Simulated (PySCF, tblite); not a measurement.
# C5H12GeO2: geometry, infrared bands and NMR shifts

Aim: predict the infrared bands and NMR shifts of C5H12GeO2 (`C[C@@H]([CH2][GeH3])COC=O`).

Programs: tblite 0.8.0 and PySCF 2.14.0, with density-fitted response routines of our own. Each step states its level of theory. These are calculated values for one molecule in the gas phase, unless marked as measured. Atoms count from 0, in the outputs and in this text.

## (1) The molecule as given

20 atoms, charge 0, multiplicity 1; geometry from: force field or distance geometry start.

Bonds of the start (Å): C0–C1 1.49, C1–C2 1.49, C2–Ge3 1.93, C1–C4 1.50, C4–O5 1.42, O5–C6 1.41, C6–O7 1.26, C0–H8 1.10, C0–H9 1.13, C0–H10 1.10, C1–H11 1.14, C2–H12 1.10, C2–H13 1.11, Ge3–H14 1.54, Ge3–H15 1.54, Ge3–H16 1.56, C4–H17 1.09, C4–H18 1.12, C6–H19 1.08.

## (2) Geometry optimisation with GFN2-xTB

What the job is given:

```
{"job": {"kind": "relax", "xc": "GFN2-xTB", "basis": "xTB"}, "charge": 0, "multiplicity": 1}
C     -0.051900     2.189200    -0.143000
C     -0.285100     0.780300     0.291900
C     -1.423000     0.206300    -0.471100
Ge    -1.831700    -1.619700    -0.009300
C      0.931500    -0.089600     0.340200
O      1.575400    -0.237900    -0.913600
C      2.729800    -1.049000    -0.898200
O      3.136200    -1.592600     0.169100
H      0.980900     2.541700     0.003000
H     -0.736600     2.815500     0.499200
H     -0.425800     2.299400    -1.172600
H     -0.633000     0.837900     1.376000
H     -1.303700     0.311200    -1.564100
H     -2.328100     0.803500    -0.215500
H     -3.258300    -1.948400    -0.495700
H     -0.873600    -2.617600    -0.686300
H     -1.836700    -1.765700     1.546500
H      0.717900    -1.079200     0.756400
H      1.672600     0.394200     1.021600
H      3.238100    -1.168700    -1.847000
```

Started as:

```
OMP_NUM_THREADS=1 python probes_run.py task.json out
```

This one command runs all jobs of the session in turn.

**Question.** This job is followed by: GFN2-xTB harmonic vibrations, gas phase; GIAO PBE0/pcSseg-1 NMR shielding, non-relativistic, gas phase. Predict these results of the whole session: strongest single infrared mode (GFN2-xTB); zero-point energy (GFN2-xTB); ¹³C shifts against TMS (PBE0/pcSseg-1); ¹H shifts against TMS (PBE0/pcSseg-1, means over atoms taken as alike); ⁷³Ge shifts against GeMe4 (PBE0/pcSseg-1); ¹⁷O shifts against H2O (PBE0/pcSseg-1).

The runs gave:

```
                                                              quantity                                               value
                             strongest single infrared mode (GFN2-xTB)                               1788 cm⁻¹, 557 km/mol
                                          zero-point energy (GFN2-xTB)                                       97.8 kcal/mol
                                ¹³C shifts against TMS (PBE0/pcSseg-1)                   165.4, 69.4, 34.2, 24.5, 17.3 ppm
¹H shifts against TMS (PBE0/pcSseg-1, means over atoms taken as alike)  8.16, 4.64, 3.87, 3.49, 1.84, 1.25, 1.17, 1.14 ppm
                             ⁷³Ge shifts against GeMe4 (PBE0/pcSseg-1)                                            -244 ppm
                                ¹⁷O shifts against H2O (PBE0/pcSseg-1)                                    449.3, 205.7 ppm
```

What this shows: The optimisation took 111 steps and gained 0.875 eV; among the close pairs (by a distance rule), O5–C6 changed most, from 1.411 to 1.317 Å. The lowest mode is slightly imaginary (14i cm⁻¹), a soft motion within the noise of the Hessian, so the minimum is not strictly shown. The strongest single mode, at 1788 cm⁻¹, moves mainly C6 and O7. Unscaled tight-binding wavenumbers are off by several per cent, some by more. Its intensities can rank the bands wrongly. The most deshielded carbon is C6 (ester carbonyl carbon), at 165.4 ppm: it is a carbonyl in resonance with an O or N lone pair, the region of acids, esters and amides. At PBE0/pcSseg-1: Shielding is most anisotropic at O7 (span 698 ppm, paramagnetic term -515 ppm). Spin-orbit coupling is left out, which matters for shieldings and couplings at and beside the heavy atoms.

Wall times with 20 atoms in the input: PBE0/pcSseg-1 NMR shielding in PySCF, 52 s, on one thread of Arm Neoverse V1. The hosts were shared with other jobs.
